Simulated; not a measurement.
**GePd3: a trial structure relaxed**

Where does this trial cell of GePd3 go when cell and atoms are let free?

Computed with an electronic-structure code (DFT PBE, scalar-relativistic, plane waves, PAW, unless a step's input says otherwise).

**1. The starting structure**

The structure is cubic, space group Fm-3m (No. 225). Conventional cell: a = 6.238 Å, b = 6.238 Å, c = 6.238 Å, α = 90.00°, β = 90.00°, γ = 90.00°. Around Ge (site symmetry m-3m) lie 8 Pd at 2.70 Å. Pd (site symmetry -43m) has 4 Ge at 2.70 Å and 4 Pd at 2.70 Å as nearest neighbours. Pd (site symmetry m-3m) is surrounded by 8 Pd at 2.70 Å.

Coordinates:

```cif
data_structure
_symmetry_space_group_name_H-M 'Fm-3m'
_symmetry_Int_Tables_number 225
_cell_length_a 6.2381
_cell_length_b 6.2381
_cell_length_c 6.2381
_cell_angle_alpha 90.000
_cell_angle_beta 90.000
_cell_angle_gamma 90.000
_cell_volume 242.75
loop_
_atom_site_label
_atom_site_type_symbol
_atom_site_symmetry_multiplicity
_atom_site_Wyckoff_symbol
_atom_site_fract_x
_atom_site_fract_y
_atom_site_fract_z
_atom_site_occupancy
Ge1 Ge 4 a 0.00000 0.00000 0.00000 1
Pd1 Pd 8 c 0.25000 0.75000 0.75000 1
Pd2 Pd 4 b 0.50000 0.00000 0.00000 1
```

Recipe of the guess: species swapped into a database cell of LiHg3 (Fm-3m, No. 225), with Ge on the Li sites and Pd on the Hg sites. The dimensions are guesses.

**2. The guess as it stands, on a coarse mesh**

Contents of input.yaml:

```yaml
crystal:
  lattice:
    - [0.0, 3.11906584, 3.11906584]
    - [3.11906584, 0.0, 3.11906584]
    - [3.11906584, 3.11906584, 0.0]
  atoms:
    - { symbol: Ge, position: [0.0, 0.0, 0.0] }
    - { symbol: Pd, position: [0.25, 0.25, 0.25] }
    - { symbol: Pd, position: [0.75, 0.75, 0.75] }
    - { symbol: Pd, position: [0.5, 0.5, 0.5] }
basis:
  ecutwfc: 420
kpoints:
  mp_grid: { grid: [6, 6, 6] }
hamiltonian:
  xc: pbe
scf:
  occupations: { method: gaussian, width: 0.1 }
  lower_state_search: "off"
output:
  forces: true
  stress: true
  eigenvalues: true
```

Started as:

```bash
$ dft run input.yaml --threads 1 --pin off --max-ram 2560MiB --backend cpu --events-out ev --progress --plain --runs-dir out
```

Standard output, cut to the lines that bear on the results:

```text
[...]
SCF converged after 6 iterations
Free energy (F): -25214.752210 eV
[...]
E sigma→0 (E₀):  -25214.746739 eV
Entropy (-TS):   -0.010941 eV (-2.735 meV/atom)
Fermi energy:    18.362917 eV
[...]
--- Forces (eV/Å), atoms counted from 1 ---
  atom   1  Ge    -0.00000000     0.00000000    -0.00000000
  atom   2  Pd    -0.00000000    -0.00000000    -0.00000000
  atom   3  Pd    -0.00000000     0.00000000    -0.00000000
  atom   4  Pd     0.00000000    -0.00000000     0.00000000
[...]
--- Stress (GPa, compression-positive) ---
        0.638640       0.000000      -0.000000
       -0.000000       0.638640      -0.000000
        0.000000       0.000000       0.638640
  P = ⅓ Tr σ = 0.6386 GPa (6.386 kbar)
--- Band table (eV; the first three rows and the last of 16) ---
[...]
```

Wall time 2.2 s (1 thread of Arm Neoverse V2, shared host); peak memory 0.32 GiB.

From the probe: pressure 0.6 GPa, largest force 0.00 eV/Å, gap on this mesh none (metal). The coarse relaxation is skipped.

**3. Spin check on a coarse mesh**

input.yaml, as its differences from that of step 2:

```diff
@@ -7,5 +7,5 @@
     - { symbol: Ge, position: [0.0, 0.0, 0.0] }
-    - { symbol: Pd, position: [0.25, 0.25, 0.25] }
-    - { symbol: Pd, position: [0.75, 0.75, 0.75] }
-    - { symbol: Pd, position: [0.5, 0.5, 0.5] }
+    - { symbol: Pd, position: [0.25, 0.25, 0.25], spin: 1.0 }
+    - { symbol: Pd, position: [0.75, 0.75, 0.75], spin: 1.0 }
+    - { symbol: Pd, position: [0.5, 0.5, 0.5], spin: 1.0 }
 basis:
@@ -23 +23,4 @@
   eigenvalues: true
+  populations: true
+magnetization:
+  spin_polarized: true
```

Started as:

```bash
$ dft run input.yaml --threads 1 --pin off --max-ram 2560MiB --backend cpu --events-out ev --progress --plain --runs-dir out
```

Standard output, cut to the lines that bear on the results:

```text
[...]
SCF converged after 15 iterations
Magnetization: 0.0000 μB (34.0000 up, 34.0000 down)
Absolute magnetization: 0.0000 μB (∫|ρ↑−ρ↓|, with the PAW one-centre terms)
Spin contamination: 0.0000 ħ² per cell (⟨S²⟩ above its minimum at these occupations)
Per-site moments (μB) at R_I (Å): [(6.934714988964756e-7, 1.1142409795754529), (-3.320643355110748e-7, 1.1142409795754529), (-3.320643354353561e-7, 1.1142409795754527), (3.6845717394630655e-7, 1.1142409795754527)]
Free energy (F): -25214.752210 eV
[...]
E sigma→0 (E₀):  -25214.746739 eV
Entropy (-TS):   -0.010942 eV (-2.735 meV/atom)
Fermi energy:    18.362911 eV
[...]
--- Forces (eV/Å), atoms counted from 1 ---
  atom   1  Ge    -0.00000000    -0.00000000     0.00000000
  atom   2  Pd     0.00000000     0.00000000    -0.00000000
  atom   3  Pd    -0.00000000    -0.00000000    -0.00000000
  atom   4  Pd     0.00000000    -0.00000000     0.00000000
[...]
--- Stress (GPa, compression-positive) ---
        0.638563      -0.000000      -0.000000
       -0.000000       0.638563      -0.000000
        0.000000      -0.000000       0.638563
  P = ⅓ Tr σ = 0.6386 GPa (6.386 kbar)
--- Band table (eV; the first three rows and the last of 32) ---
[...]
--- Löwdin populations: 4 sites ---
  site symbol       q [e]    m [muB]
     0     Ge     15.2896     0.0000
     1     Pd     17.3538    -0.0000
     2     Pd     17.3538    -0.0000
     3     Pd     17.4266     0.0000
  spilling = 0.008473 (of n_electrons = 68.000000)
```

Run time: 7.1 s. Hardware: 1 thread of Arm Neoverse V2, shared host; peak memory 0.35 GiB.

Per atom:

| atom | Löwdin electrons |
| --- | --- |
| Ge1 | 15.29 |
| Pd2 | 17.35 |
| Pd3 | 17.35 |
| Pd4 | 17.43 |

The Löwdin counts miss 0.58 of the 68 electrons, which the atomic orbitals do not span, so they are no charges.

The same cell is solved with trial moments on Pd. The largest site moment that stays is 0.00 μB and the cell's total 0.00 μB. The workflow keeps spin only above 0.25 μB on a site, so the next run goes without spin.

**4. Full relaxation**

Contents of input.yaml:

```yaml
crystal:
  lattice:
    - [0.0, 3.11906584, 3.11906584]
    - [3.11906584, 0.0, 3.11906584]
    - [3.11906584, 3.11906584, 0.0]
  atoms:
    - { symbol: Ge, position: [0.0, 0.0, 0.0] }
    - { symbol: Pd, position: [0.25, 0.25, 0.25] }
    - { symbol: Pd, position: [0.75, 0.75, 0.75] }
    - { symbol: Pd, position: [0.5, 0.5, 0.5] }
basis:
  ecutwfc: 420
kpoints:
  mp_grid: { grid: [14, 14, 14] }
hamiltonian:
  xc: pbe
scf:
  occupations: { method: gaussian, width: 0.1 }
output:
  forces: true
  stress: true
  eigenvalues: true
relax:
  adjacent_minimum: "off"
  f_tol: 0.01
  max_steps: 80
  cell: { stress_tol: 0.05 }
```

Started as:

```bash
$ dft run input.yaml --threads 1 --pin off --max-ram 2560MiB --backend cpu --events-out ev --progress --plain --runs-dir out
```

Standard output:

```text
Warning: RAYON_NUM_THREADS=1 ignored (pool sized by the plan → 1); use --threads N
Engine: dft, aarch64-unknown-linux-gnu
Pseudopotentials: kind: paw
Pseudopotential: Ge, paw, valence charge 14, recommended cutoff 420 eV (normal), Ge.paw
Pseudopotential: Pd, paw, valence charge 18, recommended cutoff 420 eV (normal), Pd.paw
Functional definition: PBE
  parameter kappa = 0.804
  parameter beta = 0.06672455060314922
  exchange = pbe_x(kappa = kappa, mu = beta*pi^2/3)
  correlation = pbe_c(beta = beta)
Crystal: 4 atoms, lattice volume = 60.688 Å³
Basis set: ecut = 420 eV, 1243 PW (Γ), exchange–correlation on 60×60×60 points (8 copies of the dense FFT grid, shifted against one another)
Bands: 41, of which v1, the nominal top of the filled ones, is band 34 counted from 1 (33 counted from 0)
Symmetry: 48 space group operations
Space group: Fm-3m (ITA 225), of the structure as read, at distance tolerance 3.9e-5 Å
k-points: 104 of 2744
Non-local potential: Ge, projectors of the file, l = 0: 2, l = 1: 2, l = 2: 3, l = 3: 1
Non-local potential: Pd, projectors of the file, l = 0: 2, l = 1: 2, l = 2: 2, l = 3: 1
PAW form: soft (Blöchl's): semilocal exchange-correlation on the pseudo side does not see the compensation charge
PAW one-centre angular grid: Ge, 590 points (default); XC on 64 Gauss nodes
PAW one-centre angular grid: Pd, 590 points (default); XC on 64 Gauss nodes
Initial density: superposition of atomic densities (neutral atoms: chi_scale 0, normalization atom), corrected by the library's trained network
Initial wavefunctions: pseudopotential atomic-orbital guess
Functional: x = pbe(κ = 0.804, μ = 0.2195149727645171), c = pbe(β = 0.06672455060314922)
SCF iter   1: F=—  HF=-25214.751178 eV  |F-HF|=—  |Δ(HF+E_count)|=         —  Δρ=3.72e-3  dr2=8.71e-3  ethr=1.77e-3  ⟨swp⟩=5.7  Hψ=16128  notcnv=0  defer=20
preconditioner: auto → Kerker (q_TF=auto, 2.781 Å⁻¹)  [metal: Δε(μ)=0.016 eV  Ē_g=13.258 eV  σ=0.100 eV  W_gap=0.09  n_scr=14 (ndim 8)  ℏωp=31.6 eV  f_vac=0.000  D(μ)=1.74/eV (n_scr^D=14)]
SCF iter   2: F=—  HF=-25214.751030 eV  |F-HF|=—  |Δ(HF+E_count)|=   1.48e-4  Δρ=2.00e-3  dr2=2.42e-3  ethr=1.28e-5  ⟨swp⟩=1.4  Hψ=5142  notcnv=0  defer=20
SCF iter   3: F=—  HF=-25214.750973 eV  |F-HF|=—  |Δ(HF+E_count)|=   5.67e-5  Δρ=3.95e-4  dr2=1.61e-4  ethr=3.56e-6  ⟨swp⟩=1.2  Hψ=4188  notcnv=0  defer=20
SCF iter   4: F=—  HF=-25214.750951 eV  |F-HF|=—  |Δ(HF+E_count)|=   2.15e-5  Δρ=1.29e-4  dr2=8.63e-6  ethr=2.37e-7  ⟨swp⟩=2.0  Hψ=5179  notcnv=0  defer=20
SCF iter   5: F=—  HF=-25214.750954 eV  |F-HF|=—  |Δ(HF+E_count)|=   2.97e-6  Δρ=7.00e-5  dr2=1.82e-6  ethr=1.27e-8  ⟨swp⟩=2.0  Hψ=6000  notcnv=0  defer=20
SCF iter   6: F=-25214.750954 eV  HF=-25214.750954 eV  |F-HF|=3.10e-8  |Δ(HF+E_count)|=   2.38e-9  Δρ=1.42e-5  dr2=9.23e-8  ethr=1.47e-10  ⟨swp⟩=6.2  Hψ=17867  notcnv=0
SCF 1 converged in 6 iterations: F = -25214.750954 eV  dr2 = 9.23e-8
relax step   1: F+E_penalty+E_count = -25214.75095439 eV  Δ(F+E_penalty+E_count) = +0.000e0 eV  max|allowed force component| = 2.313e-17 eV/Å  Δτ_max = 0.0000 Å  P = +0.390 GPa  Ω = 60.688 Å³  (6 SCF iters, dr2 threshold 1.00e-7 eV, accepted)
Crystal: 4 atoms, lattice volume = 60.940 Å³
Initial density: handed on by an earlier stage of this run
Initial wavefunctions: those handed on with the density
iter 1 solved again at ethr=3.56e-7 eV; its pass at ethr=3.10e-3 eV (dr2=2.42e-4 eV) is discarded
SCF iter   1: F=—  HF=-25214.751009 eV  |F-HF|=—  |Δ(HF+E_count)|=         —  Δρ=5.41e-4  dr2=2.96e-4  ethr=3.56e-7  ⟨swp⟩=2.2  Hψ=17448  notcnv=0
preconditioner: auto → Kerker (q_TF=auto, 2.779 Å⁻¹)  [metal: Δε(μ)=0.012 eV  Ē_g=13.232 eV  σ=0.100 eV  W_gap=0.07  n_scr=14 (ndim 8)  ℏωp=31.6 eV  f_vac=0.000  D(μ)=1.70/eV (n_scr^D=14)]
SCF iter   2: F=—  HF=-25214.750974 eV  |F-HF|=—  |Δ(HF+E_count)|=   3.46e-5  Δρ=3.01e-4  dr2=9.79e-5  ethr=3.56e-7  ⟨swp⟩=1.0  Hψ=4264  notcnv=0
SCF iter   3: F=—  HF=-25214.750953 eV  |F-HF|=—  |Δ(HF+E_count)|=   2.13e-5  Δρ=8.53e-5  dr2=8.42e-6  ethr=1.44e-7  ⟨swp⟩=1.0  Hψ=4288  notcnv=0
SCF iter   4: F=—  HF=-25214.750950 eV  |F-HF|=—  |Δ(HF+E_count)|=   2.31e-6  Δρ=2.67e-5  dr2=4.85e-7  ethr=1.24e-8  ⟨swp⟩=2.0  Hψ=5926  notcnv=0
iter 5 did not close the SCF: its close was put off for the readings that it lacked (scf_convergence_deferred on its scf_iter line)
SCF iter   5: F=-25214.750950 eV  HF=-25214.750950 eV  |F-HF|=2.96e-8  |Δ(HF+E_count)|=   2.78e-7  Δρ=1.33e-5  dr2=8.24e-8  ethr=7.14e-10  ⟨swp⟩=2.0  Hψ=4991  notcnv=0
SCF iter   6: F=-25214.750950 eV  HF=-25214.750950 eV  |F-HF|=1.38e-9  |Δ(HF+E_count)|=   7.02e-9  Δρ=2.12e-6  dr2=2.17e-9  ethr=1.21e-10  ⟨swp⟩=2.0  Hψ=12833  notcnv=0
SCF 2 converged in 6 iterations: F = -25214.750950 eV  dr2 = 2.17e-9
relax step   2: F+E_penalty+E_count = -25214.75095016 eV  Δ(F+E_penalty+E_count) = +4.236e-6 eV  max|allowed force component| = 1.712e-16 eV/Å  Δτ_max = 0.0000 Å  P = -0.274 GPa  Ω = 60.940 Å³  energy of the carried Pulay correction = -9.373e-5 eV  (6 SCF iters, dr2 threshold 3.81e-7 eV, accepted)
Crystal: 4 atoms, lattice volume = 60.836 Å³
iter 1 solved again at ethr=6.01e-8 eV; its pass at ethr=3.10e-3 eV (dr2=4.09e-5 eV) is discarded
SCF iter   1: F=—  HF=-25214.751082 eV  |F-HF|=—  |Δ(HF+E_count)|=         —  Δρ=2.21e-4  dr2=4.89e-5  ethr=6.01e-8  ⟨swp⟩=2.3  Hψ=17360  notcnv=0
preconditioner: auto → Kerker (q_TF=auto, 2.779 Å⁻¹)  [metal: Δε(μ)=0.011 eV  Ē_g=13.245 eV  σ=0.100 eV  W_gap=0.06  n_scr=14 (ndim 8)  ℏωp=31.6 eV  f_vac=0.000  D(μ)=1.70/eV (n_scr^D=14)]
SCF iter   2: F=—  HF=-25214.751082 eV  |F-HF|=—  |Δ(HF+E_count)|=   8.87e-7  Δρ=1.23e-4  dr2=1.61e-5  ethr=6.01e-8  ⟨swp⟩=1.0  Hψ=4264  notcnv=0
SCF iter   3: F=—  HF=-25214.751079 eV  |F-HF|=—  |Δ(HF+E_count)|=   3.55e-6  Δρ=3.34e-5  dr2=1.32e-6  ethr=2.37e-8  ⟨swp⟩=1.0  Hψ=4264  notcnv=0
iter 4 did not close the SCF: its close was put off for the readings that it lacked (scf_convergence_deferred on its scf_iter line)
SCF iter   4: F=-25214.751078 eV  HF=-25214.751079 eV  |F-HF|=9.71e-8  |Δ(HF+E_count)|=   3.37e-7  Δρ=1.04e-5  dr2=6.64e-8  ethr=1.94e-9  ⟨swp⟩=2.0  Hψ=5971  notcnv=0
iter 5 did not close the SCF: its close was put off for the readings that it lacked (scf_convergence_deferred on its scf_iter line)
SCF iter   5: F=-25214.751079 eV  HF=-25214.751079 eV  |F-HF|=5.01e-9  |Δ(HF+E_count)|=   4.44e-8  Δρ=5.34e-6  dr2=1.35e-8  ethr=9.76e-11  ⟨swp⟩=2.0  Hψ=5016  notcnv=0
SCF iter   6: F=-25214.751079 eV  HF=-25214.751079 eV  |F-HF|=2.33e-10  |Δ(HF+E_count)|=   1.20e-9  Δρ=8.69e-7  dr2=3.85e-10  ethr=1.98e-11  ⟨swp⟩=1.5  Hψ=11413  notcnv=0
SCF 3 converged in 6 iterations: F = -25214.751079 eV  dr2 = 3.85e-10
relax step   3: F+E_penalty+E_count = -25214.75107853 eV  Δ(F+E_penalty+E_count) = -1.284e-4 eV  max|allowed force component| = 1.665e-16 eV/Å  Δτ_max = 0.0000 Å  P = -0.002 GPa  Ω = 60.836 Å³  energy of the carried Pulay correction = -5.506e-5 eV  (6 SCF iters, dr2 threshold 1.87e-7 eV, accepted)
Initial wavefunctions: pseudopotential atomic-orbital guess (no wavefunctions were taken with the density)
iter 1 solved again at ethr=5.43e-9 eV; its pass at ethr=3.10e-3 eV (dr2=3.69e-6 eV) is discarded
SCF iter   1: F=—  HF=-25214.751005 eV  |F-HF|=—  |Δ(HF+E_count)|=         —  Δρ=2.65e-4  dr2=8.84e-7  ethr=5.43e-9  ⟨swp⟩=3.9  Hψ=27884  notcnv=0
preconditioner: auto → Kerker (q_TF=auto, 2.779 Å⁻¹)  [metal: Δε(μ)=0.012 eV  Ē_g=13.245 eV  σ=0.100 eV  W_gap=0.07  n_scr=14 (ndim 8)  ℏωp=31.6 eV  f_vac=0.000  D(μ)=1.70/eV (n_scr^D=14)]
SCF iter   2: F=—  HF=-25214.751106 eV  |F-HF|=—  |Δ(HF+E_count)|=   1.01e-4  Δρ=1.35e-4  dr2=2.29e-7  ethr=1.30e-9  ⟨swp⟩=1.0  Hψ=4264  notcnv=0
SCF iter   3: F=—  HF=-25214.751138 eV  |F-HF|=—  |Δ(HF+E_count)|=   3.22e-5  Δρ=6.71e-7  dr2=8.08e-11  ethr=3.36e-10  ⟨swp⟩=1.0  Hψ=4264  notcnv=0
iter 4 did not close the SCF: its close was put off for the readings that it lacked (scf_convergence_deferred on its scf_iter line)
SCF iter   4: F=-25214.751138 eV  HF=-25214.751138 eV  |F-HF|=2.18e-11  |Δ(HF+E_count)|=  2.69e-10  Δρ=2.46e-7  dr2=3.40e-11  ethr=1.00e-12  ⟨swp⟩=2.4  Hψ=6914  notcnv=0
iter 5 did not close the SCF: its close was put off for the readings that it lacked (scf_convergence_deferred on its scf_iter line)
SCF iter   5: F=-25214.751138 eV  HF=-25214.751138 eV  |F-HF|=1.09e-11  |Δ(HF+E_count)|=  3.64e-12  Δρ=1.15e-7  dr2=9.89e-12  ethr=1.00e-12  ⟨swp⟩=1.0  Hψ=4264  notcnv=0
iter 6 did not close the SCF: its close was put off for the readings that it lacked (scf_convergence_deferred on its scf_iter line)
SCF iter   6: F=-25214.751138 eV  HF=-25214.751138 eV  |F-HF|=3.64e-12  |Δ(HF+E_count)|=  7.28e-12  Δρ=2.27e-8  dr2=6.33e-13  ethr=1.00e-12  ⟨swp⟩=1.0  Hψ=4264  notcnv=0
iter 7 did not close the SCF: its close was put off for the readings that it lacked (scf_convergence_deferred on its scf_iter line)
SCF iter   7: F=-25214.751138 eV  HF=-25214.751138 eV  |F-HF|=3.64e-12  |Δ(HF+E_count)|=  3.64e-12  Δρ=6.48e-9  dr2=3.01e-14  ethr=1.00e-12  ⟨swp⟩=1.0  Hψ=4264  notcnv=0
SCF iter   8: F=-25214.751138 eV  HF=-25214.751138 eV  |F-HF|=3.64e-12  |Δ(HF+E_count)|=    0.00e0  Δρ=9.16e-10  dr2=4.50e-16  ethr=1.00e-12  ⟨swp⟩=1.0  Hψ=8949  notcnv=0
SCF 4 converged in 8 iterations: F = -25214.751138 eV  dr2 = 4.50e-16
relax step   4: F+E_penalty+E_count = -25214.75113783 eV  Δ(F+E_penalty+E_count) = -5.929e-5 eV  max|allowed force component| = 1.619e-16 eV/Å  Δτ_max = 0.0000 Å  P = -0.003 GPa  Ω = 60.836 Å³  stress off target by 3.41e-3 GPa  SCF on the basis re-selected at this cell (its energy is not comparable with the rows above)  (8 SCF iters)
basis re-selected at this cell: Δ(F+E_penalty+E_count) = -5.929e-5 eV, ΔP = -0.002 GPa vs the last step (what re-selecting the basis moved, of the pressure what is left beyond the Pulay correction that the steps carried, after the strain that the cell walked since its last selection, with what the two solves' SCF thresholds leave and, on support functions, any second-order correction that the steps lacked; it is no measure of the basis error at this ecutwfc). This SCF's stress stands 3.41e-3 GPa from its target on what of the cell is left free (relax.cell.stress_tol is 5.00e-2 GPa) and its largest allowed force component is 1.62e-16 eV/Å (relax.f_tol is 1.00e-2 eV/Å): within both
SCF converged after 8 iterations
Free energy (F): -25214.751138 eV
Harris-Foulkes:  -25214.751138 eV  (|F-HF|=3.64e-12)
Internal energy: -25214.742625 eV  (E = F + TS)
E sigma→0 (E₀):  -25214.746881 eV
Entropy (-TS):   -0.008513 eV (-2.128 meV/atom)
Fermi energy:    18.234440 eV
--- Per-component energies (eV) ---
  E_band       = -525.917700
  E_kinetic    = 1655.546268
  E_local      = -7417.431458  (includes V_loc(G=0)·N_el)
  E_nonlocal   = 1071.894493
  E_hartree    = 3084.836949
  E_xc         = -581.911151
  E_vxc        = -700.080140  (∫ρ·V_xc dr)
  E_paw        = -13273.519345  (= ΣΔE_a)
  E_vpaw       = -1305.521847  (= ΣTr[D̂ρ^β])
  E_aug_tail   = 0.001083  (compensation charges beyond the density's cutoff)
  E_ewald      = -9754.159465
  E_smearing   = -0.008513  (= −TS)
  E_closure    = 0.000000  (closes the sum)
  Σ components = -25214.751138   (vs F -25214.751138, Δ=0.00e0)
--- Forces (eV/Å), atoms counted from 1 ---
  atom   1  Ge    -0.00000000     0.00000000    -0.00000000
  atom   2  Pd     0.00000000    -0.00000000     0.00000000
  atom   3  Pd    -0.00000000     0.00000000    -0.00000000
  atom   4  Pd     0.00000000    -0.00000000    -0.00000000
  max |Σ_I F_I| component: 1.85e-17 eV/Å
--- Stress (GPa, compression-positive) ---
       -0.003405       0.000000       0.000000
        0.000000      -0.003405       0.000000
        0.000000       0.000000      -0.003405
  P = ⅓ Tr σ = -0.0034 GPa (-0.034 kbar)
--- Band table (eV; the first three rows and the last of 104) ---
  k-point 0: bands = ["-66.1780", "-66.1666", "-65.6902", "-31.9435", "-31.9435", "-31.9435", "-31.9197", "-31.9197", "-31.9197", "-31.4356", "-31.4356", "-31.4356", "-6.6928", "-6.6928", "-6.6928", "-6.6813", "-6.6813", "7.5837", "13.3593", "13.3593", "13.3593", "13.4338", "13.4338", "14.8498", "14.8498", "14.8498", "16.7896", "16.7896", "16.7896", "17.0481", "17.0481", "17.1375", "17.1375", "18.6561", "21.5147", "21.5147", "21.5147", "24.5296", "24.5296", "24.5296", "26.2254"]
  k-point 1: bands = ["-66.1778", "-66.1668", "-65.6903", "-31.9458", "-31.9437", "-31.9437", "-31.9198", "-31.9198", "-31.9170", "-31.4360", "-31.4352", "-31.4352", "-6.6929", "-6.6928", "-6.6928", "-6.6812", "-6.6812", "7.6351", "13.2673", "13.2673", "13.2986", "13.5749", "13.5749", "14.8415", "14.8415", "14.8799", "16.6417", "16.6872", "16.6872", "17.1002", "17.1002", "17.1274", "17.1274", "18.7136", "21.5138", "21.5138", "21.5685", "23.9737", "24.4924", "24.4924", "26.4548"]
  k-point 2: bands = ["-66.1773", "-66.1671", "-65.6905", "-31.9498", "-31.9445", "-31.9445", "-31.9200", "-31.9200", "-31.9120", "-31.4373", "-31.4342", "-31.4342", "-6.6931", "-6.6927", "-6.6927", "-6.6810", "-6.6810", "7.7844", "13.1559", "13.2010", "13.2010", "13.7803", "13.7803", "14.8215", "14.8215", "14.9168", "16.2741", "16.4796", "16.4796", "17.0876", "17.0876", "17.1751", "17.1751", "18.8946", "21.4536", "21.5112", "21.5112", "23.3499", "24.3701", "24.3701", "26.5768"]
  k-point 103: bands = ["-66.1716", "-66.1709", "-65.6925", "-31.9857", "-31.9509", "-31.9500", "-31.9304", "-31.8924", "-31.8914", "-31.4422", "-31.4342", "-31.4217", "-6.6944", "-6.6936", "-6.6922", "-6.6809", "-6.6795", "9.1039", "12.8565", "13.0542", "13.8482", "14.4733", "14.5304", "14.6324", "14.9645", "15.0066", "15.2085", "15.8941", "15.9484", "16.5786", "16.8983", "17.0710", "17.0897", "17.6917", "17.7283", "17.7556", "23.1822", "24.9538", "24.9801", "25.9467", "29.0196"]
--- Relaxed structure (3 steps of the walk, 3 accepted, 1 SCFs on fresh bases) ---
  F+E_penalty+E_count = -25214.75113783 eV   max|allowed force component| = 1.619e-16 eV/Å   (the final SCF, on the basis selected at the relaxed cell)
  cell:  # Å, volume = 60.8362 Å³
    - [-8.757670681539297e-35, 3.121601245009061, 3.121601245009061]
    - [3.121601245009061, -4.776911280839618e-36, 3.121601245009061]
    - [3.121601245009061, 3.121601245009061, -1.2738430082238974e-35]
  atoms:
    - { symbol: Ge, position: [-6.564639964612979e-35, 9.96554958498198e-35, 5.760642418426455e-35] }
    - { symbol: Pd, position: [0.24999999999999997, 0.24999999999999997, 0.24999999999999997] }
    - { symbol: Pd, position: [0.7499999999999999, 0.7499999999999999, 0.7499999999999999] }
    - { symbol: Pd, position: [0.49999999999999994, 0.49999999999999994, 0.49999999999999994] }
```

It took 42 s on 1 thread of Arm Neoverse V2, shared host; peak memory 0.47 GiB.

Relaxation path:

| step | energy from step 1 (eV/cell) | largest force component (eV/Å) | pressure (GPa) | volume (Å³) |
| --- | --- | --- | --- | --- |
| 1 | 0.0000 | 0.0000 | 0.39 | 60.69 |
| 2 | 0.0000 | 0.0000 | -0.27 | 60.94 |
| 3 | -0.0001 | 0.0000 | 0.00 | 60.84 |
| 4 | -0.0002 | 0.0000 | 0.00 | 60.84 |

Step 1 is the start. Step 4 repeats the geometry before it on a plane-wave basis chosen anew for that cell, so its energy need not be comparable with the rows above.

Lengths and angles in the start's conventional setting:

|  | before | after | change |
| --- | --- | --- | --- |
| a (Å) | 6.238 | 6.243 | +0.1 % |
| b (Å) | 6.238 | 6.243 | +0.1 % |
| c (Å) | 6.238 | 6.243 | +0.1 % |
| volume (Å³/atom) | 15.17 | 15.21 | +0.2 % |
| shortest distance (Å) | 2.701 | 2.703 | +0.1 % |
| space group (0.01 Å) | Fm-3m | Fm-3m | same |

Forces and stress were held to the start's 48 operations: a distortion of lower symmetry was not tested.

(Continued in part 2 of 2.)
